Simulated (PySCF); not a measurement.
# C₅H₃NS₂: NMR shifts, electronic excitations and K edges in gas and solvents

Aim: compute the NMR shifts, electronic excitations and K edges of C₅H₃NS₂ (`N#CSc1ccsc1`), and see what a dielectric continuum does where one was used.

Programs: PySCF 2.14.0, with density-fitted response routines of our own. Each step states its level of theory. These are calculated values for one molecule, in the gas phase or a continuum, unless marked as measured. Atoms count from 0, in the outputs and in this text.

## 1. The molecule as given

11 atoms, charge 0, multiplicity 1; geometry from: GFN2-xTB.

Bonds of the start (Å): N0–C1 1.15, C1–S2 1.68, S2–C3 1.78, C3–C4 1.42, C4–C5 1.36, C5–S6 1.72, S6–C7 1.72, C7–C3 1.36, C4–H8 1.07, C5–H9 1.07, C7–H10 1.07.

## 2. Optimising the geometry at PBE0-D3(BJ)/def2-SVP

The job: settings as JSON, then the geometry in Å.

```
{"job": {"xc": "PBE0", "basis": "def2-SVP", "d3": "d3bj", "grid": 1, "kind": "geom"}, "charge": 0, "multiplicity": 1}
N      3.099722     1.412588    -0.234020
C      2.589352     0.386388    -0.251498
S      1.857030    -1.123736    -0.283014
C      0.177804    -0.603962    -0.011504
C     -0.327318     0.696140    -0.262954
C     -1.651477     0.778476     0.013283
S     -2.302695    -0.712786     0.567924
C     -0.768914    -1.471183     0.439755
H      0.273143     1.511852    -0.621564
H     -2.290897     1.633148    -0.078864
H     -0.650326    -2.504255     0.696493
```

Log:

```text
step   0  E = -1042.43896629  max force = 0.036211
step   1  E = -1042.44101349  max force = 0.001719
step   2  E = -1042.44109495  max force = 0.001437
step   3  E = -1042.44119825  max force = 0.002191
step   4  E = -1042.44135754  max force = 0.004203
step   5  E = -1042.44144575  max force = 0.002275
step   6  E = -1042.44152066  max force = 0.002669
step   7  E = -1042.44162771  max force = 0.001825
step   8  E = -1042.44149942  max force = 0.006369
step   9  E = -1042.44179946  max force = 0.002229
step  10  E = -1042.44182507  max force = 0.001266
step  11  E = -1042.44186368  max force = 0.000378
step  12  E = -1042.44184158  max force = 0.001553
step  13  E = -1042.44190360  max force = 0.000370
step  14  E = -1042.44190355  max force = 0.000231
optimisation converged
```

Run time: 4.3 min. Hardware: 1 thread, shared host.

Along the way: (the energy doesn't fall at every step)

```
step  energy from step 0 (eV)  largest force component (eV/Å)
   0                   0.0000                          1.8620
   1                  -0.0557                          0.0884
   2                  -0.0579                          0.0739
   3                  -0.0607                          0.1127
   4                  -0.0651                          0.2161
   5                  -0.0675                          0.1170
   6                  -0.0695                          0.1372
   7                  -0.0724                          0.0938
   8                  -0.0689                          0.3275
   9                  -0.0771                          0.1146
  10                  -0.0778                          0.0651
  11                  -0.0788                          0.0194
  12                  -0.0782                          0.0799
  13                  -0.0799                          0.0190
  14                  -0.0799                          0.0119
```

Close pairs (by a distance rule), those that changed most:

```
  bond  before (Å)  after (Å)  change (Å)
 C5–H9       1.071      1.089      +0.018
C7–H10       1.071      1.089      +0.018
 C1–S2       1.679      1.696      +0.017
 N0–C1       1.146      1.162      +0.016
 C4–H8       1.074      1.090      +0.016
 C3–C7       1.361      1.373      +0.013
 C4–C5       1.355      1.367      +0.012
 C3–C4       1.417      1.426      +0.009
```

The next job starts from the end point, and lists it.

```
                         at the end point                value
  point group (found at 0.08 Å tolerance)                   C1
rotational constants (GHz, main isotopes)  3.660, 0.827, 0.792
                        dipole moment (D)                 4.13
```

## 3. Nuclear shieldings: PBE0/pcSseg-1 in chloroform

The job: settings as JSON, then the geometry in Å.

```
{"job": {"kind": "nmr", "xc": "PBE0", "basis": "pcSseg-1", "solvent": "chloroform", "pop": true}, "charge": 0, "multiplicity": 1}
N      3.481733     0.846287     0.470192
C      2.752140     0.173653    -0.134916
S      1.755040    -0.826957    -1.073162
C      0.168179    -0.427071    -0.387381
C     -0.558712     0.766253    -0.673377
C     -1.780299     0.768122    -0.059602
S     -2.048617    -0.670138     0.843554
C     -0.516011    -1.300521     0.422093
H     -0.181149     1.573982    -1.300519
H     -2.546616     1.541640    -0.092686
H     -0.180045    -2.269282     0.788629
```

Method: GIAO PBE0/pcSseg-1 NMR shielding, non-relativistic, IEF-PCM chloroform.

Log:

```text
coarse grid: 11600 points
cycle   1  E = -1042.6996756817  dE =  1.458e+00  |g| = 4.520e-01  |ddm| = 3.671e+00
cycle   2  E = -1042.5564646100  dE =  1.432e-01  |g| = 9.194e-01  |ddm| = 1.002e+00
cycle   3  E = -1042.7475965771  dE = -1.911e-01  |g| = 9.693e-02  |ddm| = 6.490e-01
cycle   4  E = -1042.7492338444  dE = -1.637e-03  |g| = 4.853e-02  |ddm| = 1.113e-01
cycle   5  E = -1042.7498119369  dE = -5.781e-04  |g| = 1.084e-02  |ddm| = 5.790e-02
cycle   6  E = -1042.7498386409  dE = -2.670e-05  |g| = 4.496e-03  |ddm| = 1.547e-02
cycle   7  E = -1042.7498437986  dE = -5.158e-06  |g| = 5.925e-04  |ddm| = 4.445e-03
final grid: 106640 points
cycle   8  E = -1042.8018355472  dE = -1.447e-05  |g| = 9.234e-03  |ddm| = 3.010e-02
cycle   9  E = -1042.8018148390  dE =  2.071e-05  |g| = 1.284e-02  |ddm| = 2.167e-02
cycle  10  E = -1042.8018565199  dE = -4.168e-05  |g| = 1.507e-03  |ddm| = 1.340e-02
cycle  11  E = -1042.8018570075  dE = -4.877e-07  |g| = 3.644e-04  |ddm| = 1.165e-03
cycle  12  E = -1042.8018570304  dE = -2.288e-08  |g| = 1.664e-04  |ddm| = 3.841e-04
cycle  13  E = -1042.8018570370  dE = -6.568e-09  |g| = 4.073e-05  |ddm| = 1.751e-04
cycle  14  E = -1042.8018570373  dE = -3.654e-10  |g| = 1.347e-05  |ddm| = 4.132e-05
converged SCF energy = -1042.8018570373

GIAO shielding tensors (ppm)
atom      isotropic    diamagn.    paramagn.     s11        s22        s33       span
  0 N      -53.687     338.224    -391.911   -237.434   -186.575    262.947    500.382
  1 C       63.946     262.890    -198.944    -54.993    -44.238    291.068    346.061
  2 S      521.594    1052.535    -530.940    389.618    427.965    747.200    357.582
  3 C       61.987     260.968    -198.981    -16.490     75.321    127.130    143.620
  4 C       46.681     250.089    -203.408    -36.749     37.146    139.645    176.394
  5 C       47.321     260.418    -213.097    -43.043     39.789    145.218    188.261
  6 S      249.636    1055.846    -806.210    121.236    228.769    398.903    277.667
  7 C       40.021     255.792    -215.771    -51.970     34.902    137.131    189.101
  8 H       23.668      30.776      -7.108     19.890     24.513     26.602      6.712
  9 H       23.623      29.745      -6.122     20.438     24.139     26.292      5.855
 10 H       23.338      30.083      -6.745     19.877     24.275     25.862      5.985
```

Wall time 44 s (1 thread, shared host).

The references, computed at this level on geometries of the same kind, shield at (ppm): ¹H TMS 31.25, ¹³C TMS 185.2, ¹⁵N NH3 267.8, ³³S CS2 495. Their shielding less the atom's gives the shift. The references are single molecules in the same continuum, so shifts against H2O, NH3, PH3, H3PO4 or CFCl3 are not on the usual liquid scales and can be off by tens of ppm.

```
atoms                                         environment  σ (ppm)  δ (ppm)
   C7                 aromatic CH next to the ring sulfur     40.0    145.1
   C4                                         aromatic CH     46.7    138.5
   C5                 aromatic CH next to the ring sulfur     47.3    137.8
   C3                      aromatic carbon bearing sulfur     62.0    123.2
   C1                                      nitrile carbon     63.9    121.2
  H10  hydrogen on an aromatic CH next to the ring sulfur    23.34     7.91
   H9  hydrogen on an aromatic CH next to the ring sulfur    23.62     7.62
   H8                          hydrogen on an aromatic CH    23.67     7.58
   N0                                    nitrile nitrogen    -53.7    321.5
   S6                                aromatic ring sulfur      250      246
   S2                                      sulfide sulfur      522      -26
```

The run also stored atomic charges by several schemes (e):

```
atoms  Mulliken    IAO  Hirshfeld  ESP fit
   N0     -0.31  -0.28      -0.26    -0.47
   C1      0.04  -0.02       0.03     0.33
   S2      0.28   0.30       0.13    -0.02
   C3     -0.37  -0.16      -0.05     0.08
   C4      0.06  -0.18      -0.07    -0.17
   C5     -0.28  -0.31      -0.07    -0.29
   S6      0.30   0.39       0.14     0.12
   C7     -0.17  -0.31      -0.07    -0.22
```

Mayer bond orders: N0–C1 2.93, C1–S2 1.03, S2–C3 1.05, C3–C4 1.19, C4–C5 1.58, C5–S6 1.17, S6–C7 1.21, C7–C3 1.51.

Ring of atoms C3, C4, C5, S6, C7: NICS(0) -12.9, NICS(1) -11.4, NICS(1)zz -26.8 ppm (means of both faces).

## 4. Nuclear shieldings: PBE0/pcSseg-1 in dichloromethane

Settings changed since step 3:

```diff
@@ -1,2 +1,2 @@
-{"job": {"kind": "nmr", "xc": "PBE0", "basis": "pcSseg-1", "solvent": "chloroform", "pop": true}, "charge": 0, "multiplicity": 1}
+{"job": {"kind": "nmr", "xc": "PBE0", "basis": "pcSseg-1", "solvent": "dichloromethane", "pop": false}, "charge": 0, "multiplicity": 1}
 N      3.481733     0.846287     0.470192
```

Method: GIAO PBE0/pcSseg-1 NMR shielding, non-relativistic, IEF-PCM dichloromethane.

Log:

```text
coarse grid: 11600 points
cycle   1  E = -1042.7022905053  dE =  1.456e+00  |g| = 4.482e-01  |ddm| = 3.671e+00
cycle   2  E = -1042.5679802515  dE =  1.343e-01  |g| = 8.968e-01  |ddm| = 9.830e-01
cycle   3  E = -1042.7491880658  dE = -1.812e-01  |g| = 9.540e-02  |ddm| = 6.300e-01
cycle   4  E = -1042.7507936285  dE = -1.606e-03  |g| = 4.656e-02  |ddm| = 1.066e-01
cycle   5  E = -1042.7513262023  dE = -5.326e-04  |g| = 9.925e-03  |ddm| = 5.410e-02
cycle   6  E = -1042.7513481140  dE = -2.191e-05  |g| = 4.329e-03  |ddm| = 1.430e-02
cycle   7  E = -1042.7513528940  dE = -4.780e-06  |g| = 5.694e-04  |ddm| = 4.265e-03
final grid: 106640 points
cycle   8  E = -1042.8033390326  dE = -1.463e-05  |g| = 9.186e-03  |ddm| = 3.013e-02
cycle   9  E = -1042.8033195377  dE =  1.949e-05  |g| = 1.265e-02  |ddm| = 2.127e-02
cycle  10  E = -1042.8033598297  dE = -4.029e-05  |g| = 1.465e-03  |ddm| = 1.295e-02
cycle  11  E = -1042.8033602864  dE = -4.567e-07  |g| = 3.559e-04  |ddm| = 1.103e-03
cycle  12  E = -1042.8033603085  dE = -2.210e-08  |g| = 1.577e-04  |ddm| = 3.720e-04
cycle  13  E = -1042.8033603144  dE = -5.927e-09  |g| = 3.902e-05  |ddm| = 1.679e-04
cycle  14  E = -1042.8033603147  dE = -3.395e-10  |g| = 1.306e-05  |ddm| = 3.994e-05
converged SCF energy = -1042.8033603147

GIAO shielding tensors (ppm)
atom      isotropic    diamagn.    paramagn.     s11        s22        s33       span
  0 N      -50.625     338.511    -389.137   -232.644   -182.313    263.081    495.725
  1 C       62.959     262.859    -199.900    -56.524    -45.390    290.789    347.312
  2 S      521.059    1052.507    -531.447    388.904    426.819    747.456    358.552
  3 C       62.425     261.068    -198.643    -16.249     76.560    126.963    143.212
  4 C       46.704     250.066    -203.362    -36.738     37.096    139.754    176.493
  5 C       47.087     260.373    -213.286    -43.212     39.130    145.344    188.556
  6 S      249.162    1055.823    -806.661    120.582    228.134    398.770    278.187
  7 C       39.540     255.690    -216.150    -52.422     33.750    137.292    189.714
  8 H       23.639      30.752      -7.114     19.847     24.504     26.565      6.717
  9 H       23.569      29.692      -6.123     20.367     24.086     26.255      5.889
 10 H       23.276      30.004      -6.728     19.793     24.226     25.808      6.015
```

It took 35 s on 1 thread, shared host.

Key values: δ C7 145.8, C4 138.6, C5 138.2, C3 122.9, H10 7.97, H9 7.67 ppm.

## 5. NMR shieldings: PBE0/pcSseg-1 in water

Settings changed since step 4:

```diff
@@ -1,2 +1,2 @@
-{"job": {"kind": "nmr", "xc": "PBE0", "basis": "pcSseg-1", "solvent": "dichloromethane", "pop": false}, "charge": 0, "multiplicity": 1}
+{"job": {"kind": "nmr", "xc": "PBE0", "basis": "pcSseg-1", "solvent": "water", "pop": false}, "charge": 0, "multiplicity": 1}
 N      3.481733     0.846287     0.470192
```

With the program's defaults for keys left out, this is: GIAO PBE0/pcSseg-1 NMR shielding, non-relativistic, IEF-PCM water.

Log:

```text
coarse grid: 11600 points
cycle   1  E = -1042.7050965435  dE =  1.453e+00  |g| = 4.442e-01  |ddm| = 3.670e+00
cycle   2  E = -1042.5797703099  dE =  1.253e-01  |g| = 8.732e-01  |ddm| = 9.645e-01
cycle   3  E = -1042.7509563998  dE = -1.712e-01  |g| = 9.393e-02  |ddm| = 6.109e-01
cycle   4  E = -1042.7525299337  dE = -1.574e-03  |g| = 4.460e-02  |ddm| = 1.021e-01
cycle   5  E = -1042.7530193200  dE = -4.894e-04  |g| = 9.013e-03  |ddm| = 5.037e-02
cycle   6  E = -1042.7530369702  dE = -1.765e-05  |g| = 4.126e-03  |ddm| = 1.313e-02
cycle   7  E = -1042.7530413132  dE = -4.343e-06  |g| = 5.472e-04  |ddm| = 4.061e-03
final grid: 106640 points
cycle   8  E = -1042.8050210977  dE = -1.479e-05  |g| = 9.141e-03  |ddm| = 3.019e-02
cycle   9  E = -1042.8050027921  dE =  1.831e-05  |g| = 1.246e-02  |ddm| = 2.087e-02
cycle  10  E = -1042.8050417230  dE = -3.893e-05  |g| = 1.438e-03  |ddm| = 1.250e-02
cycle  11  E = -1042.8050421593  dE = -4.364e-07  |g| = 3.466e-04  |ddm| = 1.048e-03
cycle  12  E = -1042.8050421806  dE = -2.126e-08  |g| = 1.486e-04  |ddm| = 3.626e-04
cycle  13  E = -1042.8050421859  dE = -5.301e-09  |g| = 3.724e-05  |ddm| = 1.603e-04
cycle  14  E = -1042.8050421862  dE = -3.079e-10  |g| = 1.270e-05  |ddm| = 3.878e-05
converged SCF energy = -1042.8050421862

GIAO shielding tensors (ppm)
atom      isotropic    diamagn.    paramagn.     s11        s22        s33       span
  0 N      -47.259     338.827    -386.086   -227.388   -177.576    263.187    490.575
  1 C       61.855     262.832    -200.977    -58.229    -46.667    290.461    348.690
  2 S      520.337    1052.471    -532.134    387.961    425.426    747.622    359.661
  3 C       62.869     261.177    -198.308    -16.007     77.836    126.778    142.784
  4 C       46.729     250.041    -203.312    -36.729     37.034    139.882    176.611
  5 C       46.835     260.323    -213.488    -43.391     38.417    145.481    188.872
  6 S      248.669    1055.796    -807.127    119.940    227.475    398.591    278.651
  7 C       38.999     255.574    -216.575    -52.924     32.449    137.472    190.396
  8 H       23.605      30.729      -7.123     19.800     24.493     26.523      6.723
  9 H       23.510      29.635      -6.125     20.289     24.027     26.215      5.926
 10 H       23.205      29.914      -6.709     19.698     24.170     25.748      6.050
```

Wall time 40 s (1 thread, shared host).

Key values: δ C7 146.5, C4 138.8, C5 138.7, C1 123.6, H10 8.03, H9 7.73 ppm.

## 6. Nuclear shieldings: WP04/pcSseg-1 in chloroform

Settings changed since step 5:

```diff
@@ -1,2 +1,2 @@
-{"job": {"kind": "nmr", "xc": "PBE0", "basis": "pcSseg-1", "solvent": "water", "pop": false}, "charge": 0, "multiplicity": 1}
+{"job": {"kind": "nmr", "xc": "WP04", "basis": "pcSseg-1", "solvent": "chloroform", "pop": false}, "charge": 0, "multiplicity": 1}
 N      3.481733     0.846287     0.470192
```

Method: GIAO WP04/pcSseg-1 NMR shielding, non-relativistic, IEF-PCM chloroform.

Log:

```text
coarse grid: 11600 points
cycle   1  E = -1056.6361932393  dE =  1.330e+00  |g| = 7.017e-01  |ddm| = 3.703e+00
cycle   2  E = -1056.2552160540  dE =  3.810e-01  |g| = 1.420e+00  |ddm| = 1.580e+00
cycle   3  E = -1056.7263532435  dE = -4.711e-01  |g| = 2.986e-01  |ddm| = 1.148e+00
cycle   4  E = -1056.7448032459  dE = -1.845e-02  |g| = 9.458e-02  |ddm| = 2.570e-01
cycle   5  E = -1056.7468736585  dE = -2.070e-03  |g| = 3.153e-02  |ddm| = 1.261e-01
cycle   6  E = -1056.7470734775  dE = -1.998e-04  |g| = 1.512e-02  |ddm| = 4.193e-02
cycle   7  E = -1056.7471329193  dE = -5.944e-05  |g| = 2.082e-03  |ddm| = 1.438e-02
cycle   8  E = -1056.7471338752  dE = -9.558e-07  |g| = 6.784e-04  |ddm| = 2.228e-03
final grid: 106640 points
cycle   9  E = -1056.8194846336  dE = -2.963e-05  |g| = 6.223e-03  |ddm| = 3.197e-02
cycle  10  E = -1056.8194694793  dE =  1.515e-05  |g| = 9.762e-03  |ddm| = 1.486e-02
cycle  11  E = -1056.8194944562  dE = -2.498e-05  |g| = 1.340e-03  |ddm| = 1.022e-02
cycle  12  E = -1056.8194948691  dE = -4.128e-07  |g| = 4.747e-04  |ddm| = 1.355e-03
cycle  13  E = -1056.8194949081  dE = -3.905e-08  |g| = 2.218e-04  |ddm| = 4.275e-04
cycle  14  E = -1056.8194949181  dE = -9.970e-09  |g| = 7.546e-05  |ddm| = 2.139e-04
cycle  15  E = -1056.8194949194  dE = -1.304e-09  |g| = 2.457e-05  |ddm| = 7.547e-05
cycle  16  E = -1056.8194949195  dE = -1.373e-10  |g| = 4.710e-06  |ddm| = 2.328e-05
converged SCF energy = -1056.8194949195

GIAO shielding tensors (ppm)
atom      isotropic    diamagn.    paramagn.     s11        s22        s33       span
  0 N      -58.416     338.987    -397.402   -241.855   -196.470    263.078    504.933
  1 C       54.617     264.687    -210.070    -68.932    -55.325    288.108    357.040
  2 S      446.816    1056.380    -609.564    303.004    354.160    683.285    380.281
  3 C       47.378     262.115    -214.738    -29.930     59.234    112.829    142.759
  4 C       34.799     251.628    -216.829    -49.850     25.876    128.371    178.221
  5 C       33.246     260.837    -227.591    -59.093     26.797    132.034    191.127
  6 S      204.827    1059.496    -854.669     69.703    194.711    350.068    280.365
  7 C       25.679     257.072    -231.393    -68.669     21.377    124.328    192.997
  8 H       24.274      31.806      -7.532     20.760     24.781     27.279      6.519
  9 H       24.148      30.061      -5.913     21.243     24.775     26.425      5.181
 10 H       23.855      30.744      -6.889     20.655     24.293     26.617      5.961
```

Run time: 42 s. Hardware: 1 thread, shared host.

In short: δ C7 147.4, C5 139.9, C4 138.3, C3 125.7, H10 7.69, H9 7.40 ppm.

## 7. Shielding tensors: wB97X-D/pcSseg-1 in chloroform

Settings changed since step 6:

```diff
@@ -1,2 +1,2 @@
-{"job": {"kind": "nmr", "xc": "WP04", "basis": "pcSseg-1", "solvent": "chloroform", "pop": false}, "charge": 0, "multiplicity": 1}
+{"job": {"kind": "nmr", "xc": "wB97X-D", "basis": "pcSseg-1", "solvent": "chloroform", "pop": false}, "charge": 0, "multiplicity": 1}
 N      3.481733     0.846287     0.470192
```

Level: GIAO wB97X-D/pcSseg-1 NMR shielding, non-relativistic, IEF-PCM chloroform.

Log:

```text
coarse grid: 11600 points
cycle   1  E = -1043.1307073406  dE =  1.673e+00  |g| = 5.377e-01  |ddm| = 3.562e+00
cycle   2  E = -1043.0704638191  dE =  6.024e-02  |g| = 8.111e-01  |ddm| = 9.953e-01
cycle   3  E = -1043.2097713993  dE = -1.393e-01  |g| = 4.847e-02  |ddm| = 4.954e-01
cycle   4  E = -1043.2104602400  dE = -6.888e-04  |g| = 2.938e-02  |ddm| = 1.080e-01
cycle   5  E = -1043.2106846793  dE = -2.244e-04  |g| = 7.846e-03  |ddm| = 3.603e-02
cycle   6  E = -1043.2107041431  dE = -1.946e-05  |g| = 1.632e-03  |ddm| = 1.377e-02
cycle   7  E = -1043.2107053651  dE = -1.222e-06  |g| = 6.799e-04  |ddm| = 4.347e-03
final grid: 106640 points
cycle   8  E = -1043.2676688003  dE = -1.441e-04  |g| = 6.536e-03  |ddm| = 3.929e-02
cycle   9  E = -1043.2676651092  dE =  3.691e-06  |g| = 7.944e-03  |ddm| = 9.614e-03
cycle  10  E = -1043.2676775387  dE = -1.243e-05  |g| = 1.346e-03  |ddm| = 4.975e-03
cycle  11  E = -1043.2676778903  dE = -3.516e-07  |g| = 4.348e-04  |ddm| = 1.304e-03
cycle  12  E = -1043.2676779420  dE = -5.173e-08  |g| = 1.470e-04  |ddm| = 6.055e-04
cycle  13  E = -1043.2676779486  dE = -6.574e-09  |g| = 3.458e-05  |ddm| = 2.203e-04
cycle  14  E = -1043.2676779491  dE = -5.102e-10  |g| = 1.649e-05  |ddm| = 7.876e-05
converged SCF energy = -1043.2676779491

GIAO shielding tensors (ppm)
atom      isotropic    diamagn.    paramagn.     s11        s22        s33       span
  0 N      -53.451     338.421    -391.872   -238.460   -187.705    265.811    504.271
  1 C       62.017     263.368    -201.352    -58.794    -48.324    293.167    351.961
  2 S      517.949    1052.801    -534.852    384.046    423.030    746.772    362.727
  3 C       60.428     261.363    -200.935    -20.645     73.117    128.812    149.457
  4 C       45.828     251.059    -205.231    -39.827     37.535    139.776    179.603
  5 C       45.281     260.865    -215.584    -47.739     38.047    145.536    193.275
  6 S      248.319    1056.226    -807.907    112.714    240.094    392.148    279.433
  7 C       37.035     256.640    -219.605    -58.076     31.965    137.217    195.293
  8 H       23.798      30.903      -7.105     20.043     24.589     26.761      6.718
  9 H       23.718      29.741      -6.023     20.588     24.251     26.314      5.727
 10 H       23.383      30.139      -6.756     19.997     24.173     25.980      5.983
```

It took 54 s on 1 thread, shared host.

Key values: δ C7 148.2, C5 140.0, C4 139.4, C3 124.8, H10 7.98, H9 7.64 ppm.

(Part 1 of 2 ends here.)
